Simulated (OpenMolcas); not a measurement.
# [CH9CuN4]+ (SMILES N#[C][Cu+](<-[NH3])(<-[NH3])<-[NH3]): a chain of runs, part 2 of 2

OpenMolcas 26.06. The steps go on from the part before.

## Step 5: The vertical excitations at CASPT2(15,8)/ANO-R1 (sfX2C, RICD fitting, ipea shift 0.25 Eh, pt2 variant RMS, 8 states averaged, sigma1 shift 0.2) (run 9)

input.xyz reads:

```xyz
15

Cu     0.003550    -0.307260     0.017370
N      2.115280    -0.295610    -0.030790
H      2.487960     0.243450    -0.806230
H      2.428730    -1.256720    -0.142770
H      2.510040     0.055210     0.836580
N      0.002890     1.826820     0.005510
H     -0.761080     2.202930     0.562380
H     -0.102610     2.180400    -0.943120
H      0.866140     2.212950     0.381380
N     -2.111660    -0.284400     0.005510
H     -2.507430     0.345630    -0.684960
H     -2.479380    -0.044510     0.921000
H     -2.429750    -1.225170    -0.213540
C     -0.005960    -2.255520     0.044670
N     -0.016730    -3.398200     0.047010
```

step9.inp reads:

```
&GATEWAY
 Coord=input.xyz
 Basis=ANO-R1
 Group=NoSym
 RICD

&SEWARD

&RASSCF
 FileOrb=$CurrDir/step2.RasOrb
 Spin=2
 Nactel=15 0 0
 Inactive=28
 Ras2=8
 CIRoot=8 8 1
 OrbListing=Nothing

&CASPT2
 RMultistate=all
 IPEA=0.25
 Sig1=0.2
 Convergence=0.0001
```

The run is started by

```console
$ export MOLCAS_MEM=1860
$ pymolcas step9.inp > step9.log
```

Standard output:

```text
--- Start Module: gateway ---

                                              &GATEWAY

                       available to each process: 1.9 GB of memory, 1 thread

++    Symmetry information:
      ---------------------

                    Character Table for C1

                             E
                    a        1  x, y, xy, Rz, z, xz, Ry, yz, Rx, I
--

++    Basis set information:
      ----------------------

      Basis set label: CU.ANO-R...5S3P2D1F.

      Electronic valence basis set:
      ------------------
      Associated Effective Charge  29.000000 au
      Associated Actual Charge     29.000000 au
      Nuclear Model: Finite nucleus - Gaussian distribution
        Gaussian exponent, Xi/bohr**(-2):  2.76660E+08

      Shell  nPrim  nBasis  Cartesian Spherical Contaminant
         s      21       5        X
         p      13       3        X
         d       9       2                 X
         f       5       1                 X

      Basis set label: N.ANO-R...3S2P1D.

      Electronic valence basis set:
      ------------------
      Associated Effective Charge   7.000000 au
      Associated Actual Charge      7.000000 au
      Nuclear Model: Finite nucleus - Gaussian distribution
        Gaussian exponent, Xi/bohr**(-2):  6.28656E+08

      Shell  nPrim  nBasis  Cartesian Spherical Contaminant
         s      13       3        X
         p       8       2        X
         d       4       1                 X

      Basis set label: H.ANO-R...2S1P.

      Electronic valence basis set:
      ------------------
      Associated Effective Charge   1.000000 au
      Associated Actual Charge      1.000000 au
      Nuclear Model: Finite nucleus - Gaussian distribution
        Gaussian exponent, Xi/bohr**(-2):  2.12482E+09

      Shell  nPrim  nBasis  Cartesian Spherical Contaminant
         s       7       2        X
         p       4       1        X

      Basis set label: N.ANO-R...3S2P1D.

      Electronic valence basis set:
      ------------------
      Associated Effective Charge   7.000000 au
      Associated Actual Charge      7.000000 au
      Nuclear Model: Finite nucleus - Gaussian distribution
        Gaussian exponent, Xi/bohr**(-2):  6.28656E+08

      Shell  nPrim  nBasis  Cartesian Spherical Contaminant
         s      13       3        X
         p       8       2        X
         d       4       1                 X

      Basis set label: H.ANO-R...2S1P.

      Electronic valence basis set:
      ------------------
      Associated Effective Charge   1.000000 au
      Associated Actual Charge      1.000000 au
      Nuclear Model: Finite nucleus - Gaussian distribution
        Gaussian exponent, Xi/bohr**(-2):  2.12482E+09

      Shell  nPrim  nBasis  Cartesian Spherical Contaminant
         s       7       2        X
         p       4       1        X

      Basis set label: N.ANO-R...3S2P1D.

      Electronic valence basis set:
      ------------------
      Associated Effective Charge   7.000000 au
      Associated Actual Charge      7.000000 au
      Nuclear Model: Finite nucleus - Gaussian distribution
        Gaussian exponent, Xi/bohr**(-2):  6.28656E+08

      Shell  nPrim  nBasis  Cartesian Spherical Contaminant
         s      13       3        X
         p       8       2        X
         d       4       1                 X

      Basis set label: H.ANO-R...2S1P.

      Electronic valence basis set:
      ------------------
      Associated Effective Charge   1.000000 au
      Associated Actual Charge      1.000000 au
      Nuclear Model: Finite nucleus - Gaussian distribution
        Gaussian exponent, Xi/bohr**(-2):  2.12482E+09

      Shell  nPrim  nBasis  Cartesian Spherical Contaminant
         s       7       2        X
         p       4       1        X

      Basis set label: C.ANO-R...3S2P1D.

      Electronic valence basis set:
      ------------------
      Associated Effective Charge   6.000000 au
      Associated Actual Charge      6.000000 au
      Nuclear Model: Finite nucleus - Gaussian distribution
        Gaussian exponent, Xi/bohr**(-2):  6.80775E+08

      Shell  nPrim  nBasis  Cartesian Spherical Contaminant
         s      12       3        X
         p       7       2        X
         d       3       1                 X

      Basis set label: N.ANO-R...3S2P1D.

      Electronic valence basis set:
      ------------------
      Associated Effective Charge   7.000000 au
      Associated Actual Charge      7.000000 au
      Nuclear Model: Finite nucleus - Gaussian distribution
        Gaussian exponent, Xi/bohr**(-2):  6.28656E+08

      Shell  nPrim  nBasis  Cartesian Spherical Contaminant
         s      13       3        X
         p       8       2        X
         d       4       1                 X
--

++    Molecular structure info:
      -------------------------

                    ************************************************
                    **** Cartesian Coordinates / bohr, angstrom ****
                    ************************************************

     Center  Label                x              y              z                     x              y              z
        1      CU1              0.006709      -0.580637       0.032825              0.003550      -0.307260       0.017370
        2      N2               3.997300      -0.558622      -0.058185              2.115280      -0.295610      -0.030790
        3      H3               4.701563       0.460054      -1.523554              2.487960       0.243450      -0.806230
[... 11 lines of this table left out ...]
       15      N15             -0.031615      -6.421667       0.088836             -0.016730      -3.398200       0.047010

[... 123 lines left out ...]
      Nuclear repulsion energy =  441.44166106
[... 67 lines left out ...]
                                         RASSCF iterations: Energy and convergence statistics
[... 17 lines left out ...]
      Note: transformation to natural orbitals
[... 3 lines left out ...]
      energy=   -1914.172653
[... 5 lines left out ...]
      printout of CI-coefficients larger than  0.05 for root  2
[... 1 line left out ...]
      conf/sym  11111111     Coeff  Weight
[... 8 lines left out ...]
      energy=   -1914.107080
[... 7 lines left out ...]
      printout of CI-coefficients larger than  0.05 for root  4
[... 1 line left out ...]
      conf/sym  11111111     Coeff  Weight
[... 7 lines left out ...]
      energy=   -1914.104000
[... 7 lines left out ...]
      printout of CI-coefficients larger than  0.05 for root  6
[... 1 line left out ...]
      conf/sym  11111111     Coeff  Weight
[... 4 lines left out ...]
      energy=   -1913.909180
[... 5 lines left out ...]
      printout of CI-coefficients larger than  0.05 for root  8
[... 1 line left out ...]
      conf/sym  11111111     Coeff  Weight
[... 9 lines left out ...]
      Natural orbitals and occupation numbers for root  2
[... 5 lines left out ...]
      Natural orbitals and occupation numbers for root  4
[... 5 lines left out ...]
      Natural orbitals and occupation numbers for root  6
[... 5 lines left out ...]
      Natural orbitals and occupation numbers for root  8
[... 6 lines left out ...]
++    Final optimization conditions:
[... 13 lines left out ...]
      Final state energy(ies):
[... 3 lines left out ...]
::    RASSCF root number  2 Total energy:  -1914.11779589
[... 1 line left out ...]
::    RASSCF root number  4 Total energy:  -1914.10639671
[... 1 line left out ...]
::    RASSCF root number  6 Total energy:  -1913.90971947
[... 1 line left out ...]
::    RASSCF root number  8 Total energy:  -1913.89261940
[... 34 lines left out ...]
      Dipole Moment (debye):
[... 125 lines left out ...]
      Dipole Moment (debye):
[... 125 lines left out ...]
      Dipole Moment (debye):
[... 126 lines left out ...]
      Dipole Moment (debye):
[... 125 lines left out ...]
      Dipole Moment (debye):
[... 125 lines left out ...]
      Dipole Moment (debye):
[... 126 lines left out ...]
      Dipole Moment (debye):
[... 126 lines left out ...]
      Dipole Moment (debye):
[... 94 lines left out ...]
      Natural orbitals for root   2 are written to the RASORB.2 file
[... 1 line left out ...]
      Natural orbitals for root   4 are written to the RASORB.4 file
[... 1 line left out ...]
      Natural orbitals for root   6 are written to the RASORB.6 file
[... 1 line left out ...]
      Natural orbitals for root   8 are written to the RASORB.8 file
[... 1 line left out ...]
      Spin density orbitals for root   2 are written to the SPDORB.2 file
[... 1 line left out ...]
      Spin density orbitals for root   4 are written to the SPDORB.4 file
[... 1 line left out ...]
      Spin density orbitals for root   6 are written to the SPDORB.6 file
[... 1 line left out ...]
      Spin density orbitals for root   8 are written to the SPDORB.8 file
[... 105 lines left out ...]
 Compute H0 matrices for state    1
[... 25 lines left out ...]
      Reference energy:       -1914.1726525353
[... 5 lines left out ...]
      Reference weight:           0.69453
[... 52 lines left out ...]
  FINAL CASPT2 RESULT:
[... 5 lines left out ...]
      Total energy:           -1915.5674690030
[... 29 lines left out ...]
 Compute H0 matrices for state    3
[... 26 lines left out ...]
      Reference energy:       -1914.1070804560
[... 5 lines left out ...]
      Reference weight:           0.71029
[... 52 lines left out ...]
  FINAL CASPT2 RESULT:
[... 5 lines left out ...]
      Total energy:           -1915.5787241513
[... 29 lines left out ...]
 Compute H0 matrices for state    5
[... 4 lines left out ...]
********************************************************************************
  CASPT2 EQUATION SOLUTION
--------------------------------------------------------------------------------

  Total nr of CASPT2 parameters:
   Before reduction:     4350645
   After  reduction:     4005516

 Variance of |WF0>:       7.7232980010

 The contributions to the second order correlation energy in atomic units.
-----------------------------------------------------------------------------------------------------------------------------
  IT.      VJTU        VJTI        ATVX        AIVX        VJAI        BVAT        BJAT        BJAI        TOTAL       RNORM
-----------------------------------------------------------------------------------------------------------------------------
   1     0.000000    0.000000   -0.042094   -0.037583   -0.004701   -0.451449   -0.287674   -0.619909   -1.443411    0.016365
   2     0.000000    0.000000   -0.041450   -0.037641   -0.004716   -0.452443   -0.288386   -0.620515   -1.445150    0.002923
   3     0.000000    0.000000   -0.041416   -0.037643   -0.004719   -0.452837   -0.288565   -0.620609   -1.445789    0.000980
   4     0.000000    0.000000   -0.041417   -0.037650   -0.004723   -0.452811   -0.288540   -0.620586   -1.445726    0.000247
-----------------------------------------------------------------------------------------------------------------------------

  FINAL CASPT2 RESULT:

      Reference energy:       -1914.1040004532
      E2 (Non-variational):      -1.4456822793
      Shift correction:          -0.0002810078
      E2 (Variational):          -1.4459632871
      Total energy:           -1915.5499637403
      Residual norm:              0.0000597427
      Reference weight:           0.72251

      Contributions to the CASPT2 correlation energy
      Active & Virtual Only:         -0.4942043533
      One Inactive Excited:          -0.3261770378
      Two Inactive Excited:          -0.6253008882

++ Denominators, etc.
--------------------------------------------------------------------------------------------------------------
 Report on small energy denominators, large coefficients, and large energy contributions.
CASE  SYMM ACTIVE-MIX  NON-ACTIVE INDICES          DENOMINATOR     RHS VALUE       COEFFICIENT     CONTRIBUTION
VJTU     1  Mu1.0001  In1.019                       0.26037688      0.00000000      0.00035273      0.00000000
VJTU     1  Mu1.0001  In1.020                       0.25742159     -0.00000000     -0.00024173      0.00000000
VJTU     1  Mu1.0001  In1.021                       0.23097674      0.00000032      0.01435814      0.00000000
[... 22 lines of this table left out ...]
BJAIP    1  Se1.048 In1.026 Se1.048 In1.026         1.66290723      0.04347430     -0.02592462     -0.00112705
--

   (Skipping property calculation,
    use PROP keyword to activate)
--

++ CASPT2 computation for group   6

********************************************************************************
 Multi-State initialization phase begins for group   6
--------------------------------------------------------------------------------
********************************************************************************
 Compute H0 matrices for state    6
--------------------------------------------------------------------------------
--------------------------------------------------------------------------------
 H0 matrices have been computed.

********************************************************************************
  CASPT2 EQUATION SOLUTION
--------------------------------------------------------------------------------

  Total nr of CASPT2 parameters:
   Before reduction:     4350645
   After  reduction:     3877077

 Variance of |WF0>:       8.2366070027

 The contributions to the second order correlation energy in atomic units.
-----------------------------------------------------------------------------------------------------------------------------
  IT.      VJTU        VJTI        ATVX        AIVX        VJAI        BVAT        BJAT        BJAI        TOTAL       RNORM
-----------------------------------------------------------------------------------------------------------------------------
   1    -0.000000    0.000000   -0.138155   -0.039703   -0.005416   -0.464811   -0.283970   -0.620936   -1.552991    0.052867
   2    -0.000000    0.000000   -0.141157   -0.039702   -0.005443   -0.461526   -0.282225   -0.620814   -1.550868    0.034730
   3    -0.000000    0.000000   -0.147353   -0.040650   -0.005448   -0.462304   -0.282710   -0.620886   -1.559352    0.013306
[... 16 lines of this table left out ...]
  20     0.000000    0.000000   -0.149252   -0.040275   -0.005248   -0.460464   -0.282273   -0.620851   -1.558364    0.000903

  NOT CONVERGED AFTER MAX ITERATIONS.
-----------------------------------------------------------------------------------------------------------------------------

  FINAL CASPT2 RESULT:

      Reference energy:       -1913.9097194659
      E2 (Non-variational):      -1.5583641870
      Shift correction:          -0.0114487653
      E2 (Variational):          -1.5698129523
      Total energy:           -1915.4795324182
      Residual norm:              0.0009034595
      Reference weight:           0.65133

      Contributions to the CASPT2 correlation energy
      Active & Virtual Only:         -0.6097161570
      One Inactive Excited:          -0.3225483454
      Two Inactive Excited:          -0.6260996846

++ Denominators, etc.
--------------------------------------------------------------------------------------------------------------
 Report on small energy denominators, large coefficients, and large energy contributions.
CASE  SYMM ACTIVE-MIX  NON-ACTIVE INDICES          DENOMINATOR     RHS VALUE       COEFFICIENT     CONTRIBUTION
VJTU     1  Mu1.0001  In1.019                       0.24008385      0.00000004     -0.00694355     -0.00000000
VJTU     1  Mu1.0001  In1.020                       0.22029289     -0.00000001      0.00547860     -0.00000000
VJTU     1  Mu1.0001  In1.021                       0.22823626     -0.00000001      0.00094581     -0.00000000
[... 371 lines of this table left out ...]
BVATM    1  Mu1.0001  Se1.146 Se1.145              11.85790478     -0.31221390      0.02631696     -0.00821652
--
++ Multi-State CASPT2 section:
********************************************************************************
  MULTI-STATE CASPT2 SECTION
--------------------------------------------------------------------------------

 ###############################################################################
 ###    Location: AixWr                                                      ###
 ###    File: RUNFILE                                                        ###
 ###    Premature abort while writing buffer to disk: Disk full?             ###
 ###############################################################################

--- Stop Module: caspt2 /rc=-6 ---
--- Module caspt2 spent 1 minute 28 seconds ---

.########################.
.# Non-zero return code #.
.########################.

    Timing: Wall=116.87 User=107.93 System=8.89
```

It took 2 min on 1 thread of Arm Neoverse V1, shared host; peak memory 0.24 GiB.

The run stopped without converging.

## Step 6: All runs side by side

```
run                                                                                                                     level  integral approximation       task    energy (Eh)  wall time
  1                                                                                                       ROHF/ANO-R0 (sfX2C)                    none     energy   -1913.052970       11 s
  2                                                              CASSCF(15,8)/ANO-R1 (sfX2C, RICD fitting, 8 states averaged)                    RICD    excited   -1914.172649       56 s
  3                                            CASSCF(15,8)/ANO-R1 (sfX2C, RICD fitting, multiplet size 2, 8 states averaged)                    RICD  magnetism   -1914.172653       31 s
  4  CASPT2[IPEA 0](15,8)/ANO-R1 (sfX2C, RICD fitting, ipea shift 0 Eh, multiplet size 2, pt2 variant XMS, 8 states averaged)                    RICD  magnetism   -1915.696319      2 min
  5                                 PC-NEVPT2(15,8)/ANO-R1 (sfX2C, RICD fitting, pt2 variant QD-PC-NEVPT2, 8 states averaged)                    RICD    excited   -1915.610876       92 s
  6                                                     MC-PDFT[ftBLYP](15,8)/ANO-R1 (sfX2C, RICD fitting, 8 states averaged)                    RICD    excited   -1917.641085       69 s
  7                                        CASPT2[IPEA 0](15,8)/ANO-R1 (sfX2C, RICD fitting, ipea shift 0 Eh, pt2 variant SS)                    RICD     energy   -1915.624074       45 s
  8                                                       SC-NEVPT2(15,8)/ANO-R1 (sfX2C, RICD fitting, pt2 variant SC-NEVPT2)                    RICD     energy   -1915.553663       38 s
  9       CASPT2(15,8)/ANO-R1 (sfX2C, RICD fitting, ipea shift 0.25 Eh, pt2 variant RMS, 8 states averaged, sigma1 shift 0.2)                    RICD    excited  not converged      2 min
```

## Step 7: Outcome

The summary covers parts 1 to 2.

| quantity | value |
| --- | --- |
| run 8, SC-NEVPT2(15,8)/ANO-R1: total energy | -1915.55366 Eh |

**Reading.** In run 1 the basis is minimal, so the values are rough. All runs together took 9.7 min, the longest 2 min. 1 of the 9 runs did not end normally.
